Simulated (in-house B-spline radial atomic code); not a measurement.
# Mt²⁷⁺: ionisation energy by several methods

Wanted: one ionisation energy, Mt²⁷⁺ to configuration [Xe] 4f14 5d10 5f1 6s2, up the ladder of functionals.

Method: scalar-relativistic (X2C), several functionals, spin-polarised; spherical all-electron atom at the radial basis limit. Code: in-house B-spline radial atomic code version 1.

## 1. The system

* element: meitnerium (Z = 109)
* charge: +27
* electrons: 82
* configuration: [Xe] 4f14 5d10 5f2 6s2
* nucleus: Fermi, rms radius 6.020 fm

The outer shells:

[Xe] 4f14 5d10 5f2 6s2
```
[Xe] core
4f [↑↓][↑↓][↑↓][↑↓][↑↓][↑↓][↑↓]
5d [↑↓][↑↓][↑↓][↑↓][↑↓]
5f [↑ ][↑ ][  ][  ][  ][  ][  ]
6s [↑↓]
```

Where spins are not typed, each open shell is filled with up spins first.

The configuration is taken from the isoelectronic series, and need not be the lowest at this charge.

## 2. RPBE, a GGA

The run's settings:

```ini
Z = 109
electrons = 82.0
configuration = [Xe] 4f14 5d10 5f2 6s2
hamiltonian = x2c
method = rpbe,pbe
spin_polarised = True
nucleus = fermi
rms_radius = 6.019619753085271
mass_number = 277
atomic_mass = 277.153525
speed_of_light = 137.035999084
```

Main fields of the result record, rounded:

```text
{
  "status": "converged",
  "scf [iteration, energy, orbital gradient]": [
    [1, -43321.8573404, 3.85],
    [2, -43388.7493922, 1.48],
    [3, -43402.5204401, 0.392],
    [4, -43403.5259301, 0.113],
    [5, -43403.5927599, 0.045],
    [6, -43403.6086583, 0.00732],
    [7, -43403.60889, 0.000114],
    [8, -43403.60889, 3.94e-06],
    [9, -43403.60889, 6.99e-08]
  ],
  "energy [hartree]": {"total": -43403.60889, "kinetic": 60326.0285931, "nuclear": -116519.565717, "coulomb": 13440.8890644, "xc": -650.960830198},
  "orbitals [hartree, bohr; first row names the columns]": [
    ["name", "occ", "eps", "<r>", "<r^2>", "<1/r>", "r_max"],
    ["1s up", 1.0, -6546.1691, 0.009287, 0.0001304, 215.46, 0.0045162],
    ["1s down", 1.0, -6546.1693, 0.009287, 0.0001304, 215.46, 0.0045162],
    ["2s up", 1.0, -1335.0514, 0.04211, 0.0021824, 53.512, 0.035906],
    ["2s down", 1.0, -1335.0505, 0.04211, 0.0021824, 53.512, 0.035906],
    ["2p up", 3.0, -1044.6664, 0.041885, 0.0021792, 31.559, 0.031843],
    ["2p down", 3.0, -1044.6654, 0.041885, 0.0021792, 31.559, 0.031843],
    ["3s up", 1.0, -374.78045, 0.11194, 0.014531, 18.047, 0.10444],
    ["3s down", 1.0, -374.75332, 0.11194, 0.01453, 18.048, 0.10444],
    ["3p up", 3.0, -296.70251, 0.11977, 0.016792, 12.367, 0.11087],
    ["3p down", 3.0, -296.6727, 0.11977, 0.016791, 12.368, 0.11087],
    ["3d up", 5.0, -240.2143, 0.11178, 0.0146, 10.714, 0.092329],
    ["3d down", 5.0, -240.18997, 0.11178, 0.014598, 10.715, 0.092324],
    ["4s up", 1.0, -124.00223, 0.24005, 0.065293, 7.4753, 0.23141],
    ["4s down", 1.0, -123.98625, 0.24006, 0.065296, 7.4742, 0.23143],
    ["4p up", 3.0, -98.439097, 0.2649, 0.079886, 5.566, 0.25433],
    ["4p down", 3.0, -98.425877, 0.26489, 0.079874, 5.5659, 0.25434],
    ["4d up", 5.0, -77.204187, 0.27537, 0.087187, 4.8478, 0.25865],
    ["4d down", 5.0, -77.188648, 0.27533, 0.087153, 4.848, 0.25866],
    ["5s up", 1.0, -49.671225, 0.46929, 0.24612, 3.4341, 0.45934],
    ["5s down", 1.0, -49.594613, 0.46894, 0.24577, 3.4385, 0.45906],
    ["5p up", 3.0, -40.794556, 0.52642, 0.31026, 2.7047, 0.51441],
    ["5p down", 3.0, -40.702846, 0.52609, 0.30992, 2.7073, 0.51408],
    ["4f up", 7.0, -58.167869, 0.2616, 0.078821, 4.4725, 0.21775],
    ["4f down", 7.0, -58.142292, 0.26156, 0.078789, 4.4725, 0.21781],
    ["5d up", 5.0, -32.754645, 0.57953, 0.3781, 2.3356, 0.56132],
    ["5d down", 5.0, -32.6563, 0.57932, 0.3779, 2.337, 0.56094],
    ["5f up", 2.0, -25.380119, 0.62994, 0.45065, 2.0408, 0.59596],
    ["6s up", 1.0, -25.505573, 0.83466, 0.77297, 1.8104, 0.83894],
    ["6s down", 1.0, -25.428317, 0.83597, 0.77529, 1.8059, 0.83951]
  ],
  "sum_r [bohr^k]": {"-1": 1158.348, "1": 23.72003, "2": 11.46031},
  "ionisation_energy [hartree]": 26.0237635
}
```

Wall time 0.32 s (1 thread, shared host).

The run also solves the next ion with the same method; the record keeps the difference, ionisation_energy.

## 3. AM05, a GGA

Settings: those of step 2 with these lines changed.

```diff
@@ -4,3 +4,3 @@
 hamiltonian = x2c
-method = rpbe,pbe
+method = am05
 spin_polarised = True
```

Main fields:

```text
{
  "status": "converged",
  "iterations": 9,
  "energy [hartree]": {"total": -43378.5014222, "kinetic": 60245.5273925, "nuclear": -116437.232086, "coulomb": 13438.7763776, "xc": -625.573106664},
  "orbitals [hartree, bohr; first row names the columns]": [
    ["name", "occ", "eps", "<r>"],
    ["1s up", 1.0, -6540.1775, 0.0092967],
    ["1s down", 1.0, -6540.1777, 0.0092967],
    ["2s up", 1.0, -1333.8901, 0.042144],
    ["2s down", 1.0, -1333.8884, 0.042143],
    ["2p up", 3.0, -1044.4494, 0.041895],
    ["2p down", 3.0, -1044.4476, 0.041895],
    ["3s up", 1.0, -374.4679, 0.11202],
    ["3s down", 1.0, -374.44136, 0.11202],
    ["3p up", 3.0, -296.64534, 0.11981],
    ["3p down", 3.0, -296.61674, 0.11981],
    ["3d up", 5.0, -240.22066, 0.1118],
    ["3d down", 5.0, -240.19662, 0.11179],
    ["4s up", 1.0, -123.88139, 0.24021],
    ["4s down", 1.0, -123.86299, 0.24021],
    ["4p up", 3.0, -98.393888, 0.26507],
    ["4p down", 3.0, -98.376572, 0.26505],
    ["4d up", 5.0, -77.197303, 0.27549],
    ["4d down", 5.0, -77.177684, 0.27545],
    ["5s up", 1.0, -49.66249, 0.46909],
    ["5s down", 1.0, -49.58846, 0.46881],
    ["5p up", 3.0, -40.781356, 0.52633],
    ["5p down", 3.0, -40.695575, 0.52606],
    ["4f up", 7.0, -58.182084, 0.26163],
    ["4f down", 7.0, -58.154808, 0.26158],
    ["5d up", 5.0, -32.747319, 0.57962],
    ["5d down", 5.0, -32.656356, 0.57944],
    ["5f up", 2.0, -25.384601, 0.62996],
    ["6s up", 1.0, -25.5249, 0.83376],
    ["6s down", 1.0, -25.449804, 0.83488]
  ],
  "sum_r [bohr^k]": {"-1": 1157.351, "1": 23.72197, "2": 11.46061},
  "ionisation_energy [hartree]": 26.0295492
}
```

Run time: 0.32 s. Hardware: 1 thread, shared host.

## 4. Hartree-Fock

Settings: those of step 3 with these lines changed.

```diff
@@ -4,3 +4,3 @@
 hamiltonian = x2c
-method = am05
+method = hf
 spin_polarised = True
```

Main fields:

```text
{
  "status": "converged",
  "iterations": 9,
  "energy [hartree]": {"total": -43387.9418126, "kinetic": 60252.7870099, "nuclear": -116445.344994, "coulomb": 13438.6574184, "exact_exchange": -634.041247267},
  "orbitals [hartree, bohr; first row names the columns]": [
    ["name", "occ", "eps", "<r>"],
    ["1s up", 1.0, -6590.3075, 0.0092826],
    ["1s down", 1.0, -6590.3081, 0.0092826],
    ["2s up", 1.0, -1351.8014, 0.042089],
    ["2s down", 1.0, -1351.7992, 0.042089],
    ["2p up", 3.0, -1058.1331, 0.041886],
    ["2p down", 3.0, -1058.1303, 0.041885],
    ["3s up", 1.0, -383.16575, 0.11185],
    ["3s down", 1.0, -383.11562, 0.11184],
    ["3p up", 3.0, -303.58903, 0.11969],
    ["3p down", 3.0, -303.52826, 0.11969],
    ["3d up", 5.0, -245.71799, 0.11185],
    ["3d down", 5.0, -245.64879, 0.11183],
    ["4s up", 1.0, -128.45136, 0.23997],
    ["4s down", 1.0, -128.42365, 0.23998],
    ["4p up", 3.0, -102.15699, 0.26421],
    ["4p down", 3.0, -102.13239, 0.26417],
    ["4d up", 5.0, -80.043909, 0.27447],
    ["4d down", 5.0, -80.012596, 0.27436],
    ["5s up", 1.0, -51.53381, 0.47148],
    ["5s down", 1.0, -51.38344, 0.47089],
    ["5p up", 3.0, -42.316332, 0.5277],
    ["5p down", 3.0, -42.126745, 0.52727],
    ["4f up", 7.0, -60.090691, 0.26134],
    ["4f down", 7.0, -60.01759, 0.26137],
    ["5d up", 5.0, -33.664642, 0.58009],
    ["5d down", 5.0, -33.414581, 0.58019],
    ["5f up", 2.0, -25.964084, 0.63119],
    ["6s up", 1.0, -25.786577, 0.8376],
    ["6s down", 1.0, -25.711139, 0.83944]
  ],
  "sum_r [bohr^k]": {"-1": 1157.388, "1": 23.73061, "2": 11.4792},
  "ionisation_energy [hartree]": 25.921869
}
```

Run time: 0.51 s. Hardware: 1 thread, shared host.

## 5. Results

| method | rung | total energy (hartree) | ΔSCF (eV) | −ε highest (eV) |
| --- | --- | --- | --- | --- |
| RPBE | GGA | -43403.6089 | 708.14 | 690.63 (5f up) |
| AM05 | GGA | -43378.5014 | 708.30 | 690.75 (5f up) |
| Hartree-Fock | Hartree-Fock | -43387.9418 | 705.37 | 699.64 (6s down) |

For the ionisation energy the methods span 2.93 eV, from Hartree-Fock (705.37 eV) to AM05 (708.30 eV), which is 0.41 % of the mean. No tabulated value is at hand. Relativistic terms that a run leaves out are large in so heavy an atom. ΔSCF removes a 5f electron, which is not the highest level in every run, so the two columns can refer to different electrons.

Members of this set that are not shown: 4 used exact exchange with fractional occupations of an open shell, which is unsound here.

What each method cost (CPU seconds, one thread, shared host; runs marked * also made radial tables):

| method | CPU time |
| --- | --- |
| RPBE | 0.32 s |
| AM05 | 0.32 s |
| Hartree-Fock | 0.51 s |
